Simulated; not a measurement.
# NiGe3: magnetic states, part 2 of 3

This session on NiGe3 sets out to relax the cell, then find which magnetic order is lowest, then follow the energy without spin against volume.

DFT PBE, scalar-relativistic, plane waves, PAW. The steps go on from the part before.

### 4 Relaxing cell and atoms

File input.yaml:

```yaml
crystal:
  lattice:
    - [0.0, 3.1966605096, 3.1966605096]
    - [3.1966605096, 0.0, 3.1966605096]
    - [3.1966605096, 3.1966605096, 0.0]
  atoms:
    - { symbol: Ge, position: [0.25, 0.25, 0.25] }
    - { symbol: Ge, position: [0.75, 0.75, 0.75] }
    - { symbol: Ge, position: [0.5, 0.5, 0.5] }
    - { symbol: Ni, position: [0.0, 0.0, 0.0] }
basis:
  ecutwfc: 420
kpoints:
  mp_grid: { grid: [12, 12, 12] }
hamiltonian:
  xc: pbe
scf:
  occupations: { method: gaussian, width: 0.1 }
output:
  forces: true
  stress: true
  eigenvalues: true
relax:
  adjacent_minimum: "off"
  f_tol: 0.01
  max_steps: 80
  cell: { stress_tol: 0.05 }
```

Run with:

```
$ dft run input.yaml --threads 1 --pin off --max-ram 2560MiB --backend cpu --events-out ev --progress --plain --runs-dir out
```

The program printed:

```text
Warning: RAYON_NUM_THREADS=1 ignored (pool sized by the plan → 1); use --threads N
Engine: dft, x86_64-unknown-linux-gnu
Pseudopotentials: kind: paw
Pseudopotential: Ge, paw, valence charge 14, recommended cutoff 420 eV (normal), Ge.paw
Pseudopotential: Ni, paw, valence charge 18, recommended cutoff 420 eV (normal), Ni.paw
Functional definition: PBE
  parameter kappa = 0.804
  parameter beta = 0.06672455060314922
  exchange = pbe_x(kappa = kappa, mu = beta*pi^2/3)
  correlation = pbe_c(beta = beta)
Crystal: 4 atoms, lattice volume = 65.331 Å³
Basis set: ecut = 420 eV, 1243 PW (Γ), exchange–correlation on 64×64×64 points (8 copies of the dense FFT grid, shifted against one another)
Bands: 36, of which v1, the nominal top of the filled ones, is band 30 counted from 1 (29 counted from 0)
Symmetry: 48 space group operations
Space group: Fm-3m (ITA 225), of the structure as read, at distance tolerance 4.0e-5 Å
k-points: 72 of 1728
Non-local potential: Ge, projectors of the file, l = 0: 2, l = 1: 2, l = 2: 3, l = 3: 1
Non-local potential: Ni, projectors of the file, l = 0: 3, l = 1: 2, l = 2: 3, l = 3: 1
PAW form: soft (Blöchl's): semilocal exchange-correlation on the pseudo side does not see the compensation charge
PAW one-centre angular grid: Ge, 590 points (default); XC on 64 Gauss nodes
PAW one-centre angular grid: Ni, 590 points (default); XC on 64 Gauss nodes
Initial density: superposition of atomic densities (neutral atoms: chi_scale 0, normalization atom), corrected by the library's trained network
Initial wavefunctions: pseudopotential atomic-orbital guess
Functional: x = pbe(κ = 0.804, μ = 0.2195149727645171), c = pbe(β = 0.06672455060314922)
SCF iter   1: F=—  HF=-18723.517498 eV  |F-HF|=—  |Δ(HF+E_count)|=         —  Δρ=9.06e-3  dr2=4.70e-2  ethr=1.77e-3  ⟨swp⟩=5.0  Hψ=8544  notcnv=0
preconditioner: auto → Kerker (q_TF=auto, 2.690 Å⁻¹)  [metal: Δε(μ)=0.036 eV  Ē_g=19.134 eV  σ=0.100 eV  W_gap=0.20  n_scr=14 (ndim 8)  ℏωp=33.1 eV  f_vac=0.000  D(μ)=2.27/eV (n_scr^D=14)]
SCF iter   2: F=—  HF=-18723.515634 eV  |F-HF|=—  |Δ(HF+E_count)|=   1.86e-3  Δρ=3.46e-3  dr2=9.05e-3  ethr=7.83e-5  ⟨swp⟩=1.0  Hψ=3169  notcnv=0
SCF iter   3: F=—  HF=-18723.514973 eV  |F-HF|=—  |Δ(HF+E_count)|=   6.61e-4  Δρ=8.24e-4  dr2=7.97e-4  ethr=1.51e-5  ⟨swp⟩=1.0  Hψ=2509  notcnv=0
SCF iter   4: F=—  HF=-18723.514910 eV  |F-HF|=—  |Δ(HF+E_count)|=   6.30e-5  Δρ=2.43e-4  dr2=3.30e-5  ethr=1.33e-6  ⟨swp⟩=1.8  Hψ=2739  notcnv=0
SCF iter   5: F=—  HF=-18723.514914 eV  |F-HF|=—  |Δ(HF+E_count)|=   3.41e-6  Δρ=9.93e-5  dr2=5.76e-6  ethr=5.50e-8  ⟨swp⟩=2.0  Hψ=4146  notcnv=0
SCF iter   6: F=—  HF=-18723.514906 eV  |F-HF|=—  |Δ(HF+E_count)|=   7.68e-6  Δρ=3.11e-5  dr2=5.23e-7  ethr=9.60e-9  ⟨swp⟩=2.0  Hψ=4384  notcnv=0
SCF iter   7: F=-18723.514906 eV  HF=-18723.514906 eV  |F-HF|=4.37e-11  |Δ(HF+E_count)|=   2.89e-7  Δρ=7.56e-6  dr2=1.92e-8  ethr=1.67e-10  ⟨swp⟩=7.1  Hψ=11637  notcnv=0
SCF 1 converged in 7 iterations: F = -18723.514906 eV  dr2 = 1.92e-8
relax step   1: F+E_penalty+E_count = -18723.51490612 eV  Δ(F+E_penalty+E_count) = +0.000e0 eV  max|allowed force component| = 4.395e-17 eV/Å  Δτ_max = 0.0000 Å  P = +0.888 GPa  Ω = 65.331 Å³  (7 SCF iters, dr2 threshold 1.00e-7 eV, accepted)
Crystal: 4 atoms, lattice volume = 66.201 Å³
Basis set: ecut = 420 eV, 1291 PW (Γ), exchange–correlation on 64×64×64 points (8 copies of the dense FFT grid, shifted against one another)
Initial density: handed on by an earlier stage of this run
Initial wavefunctions: those handed on with the density
iter 1 solved again at ethr=6.19e-6 eV; its pass at ethr=3.10e-3 eV (dr2=3.71e-3 eV) is discarded
SCF iter   1: F=—  HF=-18723.516617 eV  |F-HF|=—  |Δ(HF+E_count)|=         —  Δρ=2.09e-3  dr2=3.37e-3  ethr=6.19e-6  ⟨swp⟩=1.0  Hψ=11311  notcnv=0
preconditioner: auto → Kerker (q_TF=auto, 2.684 Å⁻¹)  [metal: Δε(μ)=0.022 eV  Ē_g=19.079 eV  σ=0.100 eV  W_gap=0.12  n_scr=14 (ndim 8)  ℏωp=32.9 eV  f_vac=0.000  D(μ)=2.36/eV (n_scr^D=14)]
SCF iter   2: F=—  HF=-18723.516439 eV  |F-HF|=—  |Δ(HF+E_count)|=   1.77e-4  Δρ=9.21e-4  dr2=8.76e-4  ethr=5.62e-6  ⟨swp⟩=1.0  Hψ=2592  notcnv=0
SCF iter   3: F=—  HF=-18723.516351 eV  |F-HF|=—  |Δ(HF+E_count)|=   8.78e-5  Δρ=2.32e-4  dr2=6.29e-5  ethr=1.46e-6  ⟨swp⟩=1.0  Hψ=2592  notcnv=0
SCF iter   4: F=—  HF=-18723.516351 eV  |F-HF|=—  |Δ(HF+E_count)|=   2.52e-8  Δρ=7.16e-5  dr2=2.37e-6  ethr=1.05e-7  ⟨swp⟩=2.6  Hψ=4551  notcnv=0
SCF iter   5: F=—  HF=-18723.516351 eV  |F-HF|=—  |Δ(HF+E_count)|=   5.19e-7  Δρ=2.84e-5  dr2=3.65e-7  ethr=3.96e-9  ⟨swp⟩=2.0  Hψ=3676  notcnv=0
SCF iter   6: F=-18723.516351 eV  HF=-18723.516351 eV  |F-HF|=2.43e-9  |Δ(HF+E_count)|=   2.27e-7  Δρ=8.18e-6  dr2=3.77e-8  ethr=6.08e-10  ⟨swp⟩=4.1  Hψ=9427  notcnv=0
SCF 2 converged in 6 iterations: F = -18723.516351 eV  dr2 = 3.77e-8
relax step   2: F+E_penalty+E_count = -18723.51635066 eV  Δ(F+E_penalty+E_count) = -1.445e-3 eV  max|allowed force component| = 1.827e-16 eV/Å  Δτ_max = 0.0000 Å  P = -0.266 GPa  Ω = 66.201 Å³  energy of the carried Pulay correction = -2.076e-4 eV  (6 SCF iters, dr2 threshold 4.00e-7 eV, accepted)
Crystal: 4 atoms, lattice volume = 65.998 Å³
iter 1 solved again at ethr=3.07e-7 eV; its pass at ethr=3.10e-3 eV (dr2=1.84e-4 eV) is discarded
SCF iter   1: F=—  HF=-18723.516575 eV  |F-HF|=—  |Δ(HF+E_count)|=         —  Δρ=4.76e-4  dr2=1.75e-4  ethr=3.07e-7  ⟨swp⟩=2.0  Hψ=10672  notcnv=0
preconditioner: auto → Kerker (q_TF=auto, 2.685 Å⁻¹)  [metal: Δε(μ)=0.017 eV  Ē_g=19.084 eV  σ=0.100 eV  W_gap=0.09  n_scr=14 (ndim 8)  ℏωp=33.0 eV  f_vac=0.000  D(μ)=2.33/eV (n_scr^D=14)]
SCF iter   2: F=—  HF=-18723.516575 eV  |F-HF|=—  |Δ(HF+E_count)|=   7.36e-7  Δρ=2.08e-4  dr2=4.45e-5  ethr=2.91e-7  ⟨swp⟩=1.0  Hψ=2592  notcnv=0
SCF iter   3: F=—  HF=-18723.516571 eV  |F-HF|=—  |Δ(HF+E_count)|=   4.42e-6  Δρ=4.61e-5  dr2=2.79e-6  ethr=7.42e-8  ⟨swp⟩=1.0  Hψ=2593  notcnv=0
iter 4 did not close the SCF: its close was put off for the readings that it lacked (scf_convergence_deferred on its scf_iter line)
SCF iter   4: F=-18723.516571 eV  HF=-18723.516571 eV  |F-HF|=1.32e-7  |Δ(HF+E_count)|=   2.49e-7  Δρ=1.57e-5  dr2=1.23e-7  ethr=4.65e-9  ⟨swp⟩=2.7  Hψ=4046  notcnv=0
iter 5 did not close the SCF: its close was put off for the readings that it lacked (scf_convergence_deferred on its scf_iter line)
SCF iter   5: F=-18723.516571 eV  HF=-18723.516571 eV  |F-HF|=3.71e-8  |Δ(HF+E_count)|=   2.66e-8  Δρ=6.41e-6  dr2=1.80e-8  ethr=2.06e-10  ⟨swp⟩=2.0  Hψ=3780  notcnv=0
SCF iter   6: F=-18723.516571 eV  HF=-18723.516571 eV  |F-HF|=7.17e-10  |Δ(HF+E_count)|=   1.22e-8  Δρ=1.97e-6  dr2=2.55e-9  ethr=3.00e-11  ⟨swp⟩=2.0  Hψ=7691  notcnv=0
SCF 3 converged in 6 iterations: F = -18723.516571 eV  dr2 = 2.55e-9
relax step   3: F+E_penalty+E_count = -18723.51657072 eV  Δ(F+E_penalty+E_count) = -2.201e-4 eV  max|allowed force component| = 1.527e-16 eV/Å  Δτ_max = 0.0000 Å  P = -0.004 GPa  Ω = 65.998 Å³  energy of the carried Pulay correction = -1.595e-4 eV  (6 SCF iters, dr2 threshold 1.78e-7 eV, accepted)
Initial wavefunctions: pseudopotential atomic-orbital guess (no wavefunctions were taken with the density)
iter 1 solved again at ethr=2.05e-8 eV; its pass at ethr=3.10e-3 eV (dr2=1.23e-5 eV) is discarded
SCF iter   1: F=—  HF=-18723.516617 eV  |F-HF|=—  |Δ(HF+E_count)|=         —  Δρ=2.19e-4  dr2=6.65e-7  ethr=2.05e-8  ⟨swp⟩=3.0  Hψ=16141  notcnv=0
preconditioner: auto → Kerker (q_TF=auto, 2.685 Å⁻¹)  [metal: Δε(μ)=0.018 eV  Ē_g=19.085 eV  σ=0.100 eV  W_gap=0.10  n_scr=14 (ndim 8)  ℏωp=33.0 eV  f_vac=0.000  D(μ)=2.34/eV (n_scr^D=14)]
SCF iter   2: F=—  HF=-18723.516707 eV  |F-HF|=—  |Δ(HF+E_count)|=   9.00e-5  Δρ=1.11e-4  dr2=2.02e-7  ethr=1.11e-9  ⟨swp⟩=1.0  Hψ=2592  notcnv=0
SCF iter   3: F=—  HF=-18723.516735 eV  |F-HF|=—  |Δ(HF+E_count)|=   2.79e-5  Δρ=7.48e-6  dr2=1.97e-9  ethr=3.36e-10  ⟨swp⟩=2.0  Hψ=4114  notcnv=0
SCF iter   4: F=—  HF=-18723.516735 eV  |F-HF|=—  |Δ(HF+E_count)|=   1.12e-7  Δρ=9.32e-7  dr2=2.76e-10  ethr=3.28e-12  ⟨swp⟩=2.0  Hψ=4541  notcnv=0
SCF iter   5: F=—  HF=-18723.516735 eV  |F-HF|=—  |Δ(HF+E_count)|=  2.91e-11  Δρ=5.49e-7  dr2=9.84e-11  ethr=1.00e-12  ⟨swp⟩=2.7  Hψ=4130  notcnv=0
SCF iter   6: F=-18723.516735 eV  HF=-18723.516735 eV  |F-HF|=1.09e-11  |Δ(HF+E_count)|=  1.93e-10  Δρ=9.16e-8  dr2=3.73e-12  ethr=1.00e-12  ⟨swp⟩=4.0  Hψ=8695  notcnv=0
SCF 4 converged in 6 iterations: F = -18723.516735 eV  dr2 = 3.73e-12
relax step   4: F+E_penalty+E_count = -18723.51673469 eV  Δ(F+E_penalty+E_count) = -1.640e-4 eV  max|allowed force component| = 1.249e-16 eV/Å  Δτ_max = 0.0000 Å  P = -0.006 GPa  Ω = 65.998 Å³  stress off target by 6.14e-3 GPa  SCF on the basis re-selected at this cell (its energy is not comparable with the rows above)  (6 SCF iters)
basis re-selected at this cell: Δ(F+E_penalty+E_count) = -1.640e-4 eV, ΔP = -0.002 GPa vs the last step (what re-selecting the basis moved, of the pressure what is left beyond the Pulay correction that the steps carried, after the strain that the cell walked since its last selection, with what the two solves' SCF thresholds leave and, on support functions, any second-order correction that the steps lacked; it is no measure of the basis error at this ecutwfc). This SCF's stress stands 6.14e-3 GPa from its target on what of the cell is left free (relax.cell.stress_tol is 5.00e-2 GPa) and its largest allowed force component is 1.25e-16 eV/Å (relax.f_tol is 1.00e-2 eV/Å): within both
SCF converged after 6 iterations
Free energy (F): -18723.516735 eV
Harris-Foulkes:  -18723.516735 eV  (|F-HF|=1.09e-11)
Internal energy: -18723.505026 eV  (E = F + TS)
E sigma→0 (E₀):  -18723.510880 eV
Entropy (-TS):   -0.011709 eV (-2.927 meV/atom)
Fermi energy:    12.657795 eV
--- Per-component energies (eV) ---
  E_band       = -653.323065
  E_kinetic    = 615.342982
  E_local      = -10261.989207  (includes V_loc(G=0)·N_el)
  E_nonlocal   = 1890.415743
  E_hartree    = 4432.092181
  E_xc         = -310.960520
  E_vxc        = -302.034183  (∫ρ·V_xc dr)
  E_paw        = -7686.735345  (= ΣΔE_a)
  E_vpaw       = -1459.244246  (= ΣTr[D̂ρ^β])
  E_aug_tail   = 0.001441  (compensation charges beyond the density's cutoff)
  E_ewald      = -7401.672301
  E_smearing   = -0.011709  (= −TS)
  E_closure    = 0.000000  (closes the sum)
  Σ components = -18723.516735   (vs F -18723.516735, Δ=0.00e0)
--- Forces (eV/Å), atoms counted from 1 ---
  atom   1  Ge    -0.00000000     0.00000000     0.00000000
  atom   2  Ge     0.00000000    -0.00000000    -0.00000000
  atom   3  Ge     0.00000000     0.00000000     0.00000000
  atom   4  Ni    -0.00000000     0.00000000     0.00000000
  max |Σ_I F_I| component: 5.55e-17 eV/Å
--- Stress (GPa, compression-positive) ---
       -0.006141      -0.000000      -0.000000
       -0.000000      -0.006141      -0.000000
       -0.000000      -0.000000      -0.006141
  P = ⅓ Tr σ = -0.0061 GPa (-0.061 kbar)
--- Band table (eV; the first three rows and the last of 72) ---
  k-point 0: bands = ["-90.1042", "-50.5253", "-50.5253", "-50.5253", "-12.2134", "-12.2134", "-12.2134", "-12.1975", "-12.1975", "-12.0434", "-12.0434", "-12.0434", "-12.0333", "-12.0333", "-11.9880", "-11.9880", "-11.9880", "-11.9784", "-11.9784", "-0.5249", "7.5005", "9.3506", "9.4949", "9.4949", "9.4949", "11.0882", "11.0882", "11.3945", "11.3945", "11.3945", "13.2755", "13.2755", "13.2755", "14.6448", "14.6448", "14.6448"]
  k-point 1: bands = ["-90.1042", "-50.5254", "-50.5253", "-50.5253", "-12.2141", "-12.2141", "-12.2135", "-12.1966", "-12.1966", "-12.0426", "-12.0426", "-12.0412", "-12.0326", "-12.0326", "-11.9902", "-11.9887", "-11.9887", "-11.9792", "-11.9792", "-0.4518", "7.1711", "8.8559", "9.4644", "9.4644", "9.7587", "10.8791", "10.8791", "11.6433", "11.6433", "11.8268", "13.2247", "13.2317", "13.2317", "14.6228", "14.6228", "14.7338"]
  k-point 2: bands = ["-90.1042", "-50.5254", "-50.5254", "-50.5254", "-12.2159", "-12.2159", "-12.2136", "-12.1940", "-12.1940", "-12.0403", "-12.0403", "-12.0352", "-12.0307", "-12.0307", "-11.9963", "-11.9908", "-11.9908", "-11.9813", "-11.9813", "-0.2332", "6.3479", "8.1682", "9.3717", "9.3717", "10.4031", "10.6852", "10.6852", "11.7782", "11.9368", "11.9368", "13.0114", "13.0114", "13.5766", "14.7918", "14.7918", "15.3462"]
  k-point 71: bands = ["-90.1042", "-50.5254", "-50.5254", "-50.5254", "-12.2262", "-12.2169", "-12.2169", "-12.1837", "-12.1777", "-12.0361", "-12.0361", "-12.0355", "-12.0275", "-12.0149", "-12.0023", "-12.0023", "-11.9952", "-11.9952", "-11.9781", "3.1630", "3.5229", "3.5229", "6.5363", "10.2826", "10.2826", "11.0538", "11.0990", "11.4482", "12.4209", "12.4956", "12.4956", "14.0206", "16.8925", "17.8472", "18.3298", "18.3298"]
--- Relaxed structure (3 steps of the walk, 3 accepted, 1 SCFs on fresh bases) ---
  F+E_penalty+E_count = -18723.51673469 eV   max|allowed force component| = 1.249e-16 eV/Å   (the final SCF, on the basis selected at the relaxed cell)
  cell:  # Å, volume = 65.9984 Å³
    - [1.2738430082238977e-34, 3.2075084406844216, 3.2075084406844216]
    - [3.2075084406844216, -1.019074406579118e-34, 3.2075084406844216]
    - [3.2075084406844216, 3.2075084406844216, -1.2738430082238973e-34]
  atoms:
    - { symbol: Ge, position: [0.25, 0.25, 0.25] }
    - { symbol: Ge, position: [0.7499999999999999, 0.7499999999999999, 0.7499999999999999] }
    - { symbol: Ge, position: [0.5, 0.5, 0.5] }
    - { symbol: Ni, position: [-2.1435959126140757e-35, 4.1204894898464514e-35, -7.629083348644775e-36] }
```

Wall time 90 s (1 thread of AMD EPYC (Zen 3), shared host); peak memory 0.47 GiB.

Relaxation path:

| step | E - E(step 1) (eV/cell) | largest force component (eV/Å) | pressure (GPa) | volume (Å³) |
| --- | --- | --- | --- | --- |
| 1 | 0.0000 | 0.0000 | 0.89 | 65.33 |
| 2 | -0.0014 | 0.0000 | -0.27 | 66.20 |
| 3 | -0.0017 | 0.0000 | 0.00 | 66.00 |
| 4 | -0.0018 | 0.0000 | -0.01 | 66.00 |

Step 1 is the start. Step 4 repeats the geometry before it on a plane-wave basis chosen anew for that cell, so its energy need not be comparable with the rows above.

Lengths and angles in the start's conventional setting:

|  | before | after | change |
| --- | --- | --- | --- |
| a (Å) | 6.393 | 6.415 | +0.3 % |
| b (Å) | 6.393 | 6.415 | +0.3 % |
| c (Å) | 6.393 | 6.415 | +0.3 % |
| volume (Å³/atom) | 16.33 | 16.50 | +1.0 % |
| shortest distance (Å) | 2.768 | 2.778 | +0.3 % |
| space group (0.01 Å) | Fm-3m | Fm-3m | same |

Forces and stress were held to the start's 48 operations: a distortion of lower symmetry was not tested.

### 5 Start: large parallel starting moments

File input.yaml:

```yaml
crystal:
  lattice:
    - [0.0, 3.2075084407, 3.2075084407]
    - [3.2075084407, 0.0, 3.2075084407]
    - [3.2075084407, 3.2075084407, 0.0]
  atoms:
    - { symbol: Ge, position: [0.25, 0.25, 0.25] }
    - { symbol: Ge, position: [0.75, 0.75, 0.75] }
    - { symbol: Ge, position: [0.5, 0.5, 0.5] }
    - { symbol: Ni, position: [0.0, 0.0, 0.0], spin: 2.5 }
basis:
  ecutwfc: 420
kpoints:
  mp_grid: { grid: [12, 12, 12] }
hamiltonian:
  xc: pbe
scf:
  occupations: { method: gaussian, width: 0.1 }
  lower_state_search: "off"
output:
  forces: true
  stress: true
  eigenvalues: true
  populations: true
magnetization:
  spin_polarized: true
```

Run with:

```
$ dft run input.yaml --threads 1 --pin off --max-ram 2560MiB --backend cpu --events-out ev --progress --plain --runs-dir out
```

The program printed (excerpt; [...] marks lines left out):

```text
Warning: RAYON_NUM_THREADS=1 ignored (pool sized by the plan → 1); use --threads N
[...]
Pseudopotentials: kind: paw
Pseudopotential: Ge, paw, valence charge 14, recommended cutoff 420 eV (normal), Ge.paw
Pseudopotential: Ni, paw, valence charge 18, recommended cutoff 420 eV (normal), Ni.paw
Functional definition: PBE
[...]
Crystal: 4 atoms, lattice volume = 65.998 Å³
Basis set: ecut = 420 eV, 1243 PW (Γ), exchange–correlation on 64×64×64 points (8 copies of the dense FFT grid, shifted against one another)
[...]
WARN: the starting moments were not kept: the SCF closed with an absolute magnetisation of 1.2e-5 μB, where they sum to 2.5 μB in size (1 site). That is at most 0.1 of that sum. Measured as dr2_m measures the in/out step, that magnetisation stands 9.8e-11 eV from none, at or under the [...]
  atom   2  Ge    -0.00000000     0.00000000     0.00000000
  atom   3  Ge     0.00000000    -0.00000000     0.00000000
  atom   4  Ni    -0.00000000     0.00000000     0.00000000
[...]
--- Stress (GPa, compression-positive) ---
       -0.006165       0.000000       0.000000
        0.000000      -0.006165      -0.000000
        0.000000       0.000000      -0.006165
  P = ⅓ Tr σ = -0.0062 GPa (-0.062 kbar)
--- Band table (eV; the first three rows and the last of 144) ---
[...]
--- Löwdin populations: 4 sites ---
  site symbol       q [e]    m [muB]
     0     Ge     14.1179    -0.0000
     1     Ge     14.1179    -0.0000
     2     Ge     14.0203     0.0000
     3     Ni     17.4843     0.0000
  spilling = 0.004327 (of n_electrons = 60.000000)
```

Wall time 97 s (1 thread of AMD EPYC (Zen 3), shared host); peak memory 0.55 GiB.

Read-out: -4680.8777 eV/atom at zero smearing, pressure -0.01 GPa and no gap on the mesh. The moments have vanished. The log warns that the starting moments were lost.

### 6 Start: antiferromagnetic, doubled cell, propagation vector (0, 0, 1/2)

File input.yaml:

```yaml
crystal:
  lattice:
    - [0.0, 3.2075084407, 3.2075084407]
    - [3.2075084407, 0.0, 3.2075084407]
    - [6.4150168814, 6.4150168814, 0.0]
  atoms:
    - { symbol: Ge, position: [0.25, 0.25, 0.125] }
    - { symbol: Ge, position: [0.75, 0.75, 0.375] }
    - { symbol: Ge, position: [0.5, 0.5, 0.25] }
    - { symbol: Ni, position: [1.0, 0.0, 1.0], spin: 1.0 }
    - { symbol: Ge, position: [0.25, 0.25, 0.625] }
    - { symbol: Ge, position: [0.75, 0.75, 0.875] }
    - { symbol: Ge, position: [0.5, 0.5, 0.75] }
    - { symbol: Ni, position: [1.0, 0.0, 0.5], spin: -1.0 }
basis:
  ecutwfc: 420
kpoints:
  mp_grid: { grid: [12, 12, 6] }
hamiltonian:
  xc: pbe
scf:
  occupations: { method: gaussian, width: 0.1 }
  lower_state_search: "off"
output:
  forces: true
  stress: true
  eigenvalues: true
  populations: true
magnetization:
  spin_polarized: true
```

Run with:

```
$ dft run input.yaml --threads 1 --pin off --max-ram 2560MiB --backend cpu --events-out ev --progress --plain --runs-dir out
```

The program printed (excerpt; [...] marks lines left out):

```text
Warning: RAYON_NUM_THREADS=1 ignored (pool sized by the plan → 1); use --threads N
[...]
Pseudopotentials: kind: paw
Pseudopotential: Ge, paw, valence charge 14, recommended cutoff 420 eV (normal), Ge.paw
Pseudopotential: Ni, paw, valence charge 18, recommended cutoff 420 eV (normal), Ni.paw
Functional definition: PBE
[...]
Crystal: 8 atoms, lattice volume = 131.997 Å³
Basis set: ecut = 420 eV, 2551 PW (Γ), exchange–correlation on 64×64×128 points (8 copies of the dense FFT grid, shifted against one another)
[...]
WARN: the starting moments were not kept: the SCF closed with an absolute magnetisation of 1.6e-5 μB, where they sum to 2 μB in size (2 sites). That is at most 0.1 of that sum. Measured as dr2_m measures the in/out step, that magnetisation stands 9.1e-12 eV from none, at or under the [...]
--- Stress (GPa, compression-positive) ---
       -0.006131       0.000000      -0.000000
        0.000000      -0.006131      -0.000000
       -0.000000      -0.000000      -0.006131
  P = ⅓ Tr σ = -0.0061 GPa (-0.061 kbar)
--- Band table (eV; the first three rows and the last of 196) ---
[...]
--- Löwdin populations: 8 sites ---
  site symbol       q [e]    m [muB]
     0     Ge     14.1179     0.0000
     1     Ge     14.1179    -0.0000
     2     Ge     14.0203     0.0000
     3     Ni     17.4843    -0.0000
     4     Ge     14.1179    -0.0000
     5     Ge     14.1179     0.0000
     6     Ge     14.0203     0.0000
     7     Ni     17.4843     0.0000
  spilling = 0.004327 (of n_electrons = 120.000000)
```

Run time: 5.4 min. Hardware: 1 thread of AMD EPYC (Zen 3), shared host; peak memory 1.2 GiB.

Result: -4680.8777 eV/atom at zero smearing, pressure -0.01 GPa and no gap on the mesh. The moments have vanished. The log warns that the starting moments were lost.

### 7 The magnetic starts in order of energy

All runs keep the base geometry. A propagation vector, in units of the reciprocal vectors, doubles the cell. Energies are extrapolated to zero smearing. The moments by site are integrated in spheres around the atoms, sized by the neighbour distance.

```
                                                          start                    ends  energy above the lowest (meV/atom)  site moments (μB)  gap on the mesh (eV)  pressure (GPa)  CPU time
                                                        no spin  non-magnetic (imposed)                                0.00               none                 metal             0.0      79 s
                                large parallel starting moments            non-magnetic                                0.00     none over 0.05                 metal             0.0      93 s
antiferromagnetic, doubled cell, propagation vector (0, 0, 1/2)            non-magnetic                                0.00     none over 0.05                 metal             0.0   4.9 min
```

[end of part 2 of 3]
